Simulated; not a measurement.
# KNaICl: ab initio molecular dynamics

Method: DFT PBEsol, scalar-relativistic, plane waves, PAW.

**1. The structure to begin with**

The structure is tetragonal, space group P4/mmm (No. 123). The conventional cell has a = 4.510 Å, b = 4.510 Å, c = 6.819 Å, α = 90.00°, β = 90.00°, γ = 90.00°. K (site symmetry 4/mmm) has 4 Cl at 3.19 Å and 2 I at 3.41 Å as nearest neighbours. Na (site symmetry 4/mmm) has 4 I at 3.19 Å and 2 Cl at 3.41 Å as nearest neighbours. I (site symmetry 4/mmm) has 4 Na at 3.19 Å and 2 K at 3.41 Å as nearest neighbours. Around Cl (site symmetry 4/mmm) lie 4 K at 3.19 Å and 2 Na at 3.41 Å.

Structure file:

```xyz
16
Lattice="9.0208 0.0000 0.0000 0.0000 9.0208 0.0000 -4.5104 -4.5104 6.8191" Properties=species:S:1:pos:R:3 pbc="T T T"
K     2.2552    2.2552    3.4095
K     2.2552   -2.2552    3.4095
K    -2.2552    2.2552    3.4095
K    -2.2552   -2.2552    3.4095
Na    0.0000    0.0000    0.0000
Na    0.0000    4.5104    0.0000
Na    4.5104    0.0000    0.0000
Na    4.5104    4.5104    0.0000
I     2.2552    2.2552    0.0000
I     2.2552    6.7656    0.0000
I     6.7656    2.2552    0.0000
I     6.7656    6.7656    0.0000
Cl    0.0000    0.0000    3.4095
Cl    0.0000    4.5104    3.4095
Cl    4.5104    0.0000    3.4095
Cl    4.5104    4.5104    3.4095
```

It goes back to a database entry, which need not be the stable form.

No relaxation comes first: the listed cell is the starting point.

**2. The perfect supercell on the trajectory's mesh**

Input file input.yaml:

```yaml
crystal:
  lattice:
    - [9.0208, 0.0, 0.0]
    - [0.0, 9.0208, 0.0]
    - [-4.5104, -4.5104, 6.819064]
  atoms:
    - { symbol: K, position: [0.5, 0.5, 0.5] }
    - { symbol: K, position: [0.5, 0.0, 0.5] }
    - { symbol: K, position: [0.0, 0.5, 0.5] }
    - { symbol: K, position: [0.0, 0.0, 0.5] }
    - { symbol: Na, position: [0.0, 0.0, 0.0] }
    - { symbol: Na, position: [0.0, 0.5, 0.0] }
    - { symbol: Na, position: [0.5, 0.0, 0.0] }
    - { symbol: Na, position: [0.5, 0.5, 0.0] }
    - { symbol: I, position: [0.25, 0.25, 0.0] }
    - { symbol: I, position: [0.25, 0.75, 0.0] }
    - { symbol: I, position: [0.75, 0.25, 0.0] }
    - { symbol: I, position: [0.75, 0.75, 0.0] }
    - { symbol: Cl, position: [0.25, 0.25, 0.5] }
    - { symbol: Cl, position: [0.25, 0.75, 0.5] }
    - { symbol: Cl, position: [0.75, 0.25, 0.5] }
    - { symbol: Cl, position: [0.75, 0.75, 0.5] }
  symmetry: { detect: false }
basis:
  ecutwfc: 420
kpoints:
  mp_grid: { grid: [2, 2, 2], shift: [0.5, 0.5, 0.5] }
hamiltonian:
  xc: pbesol
scf:
  occupations: { method: gaussian, width: 0.1 }
output:
  forces: true
  stress: true
  eigenvalues: true
```

On the command line:

```console
dft run input.yaml --threads 4 --pin off --max-ram 5120MiB --backend cpu --events-out ev --progress --plain --runs-dir out
```

Q: Estimate wall time and peak memory on 4 threads of an Arm CPU, shared host.

About 11 s, with a peak of 1.3 GiB.
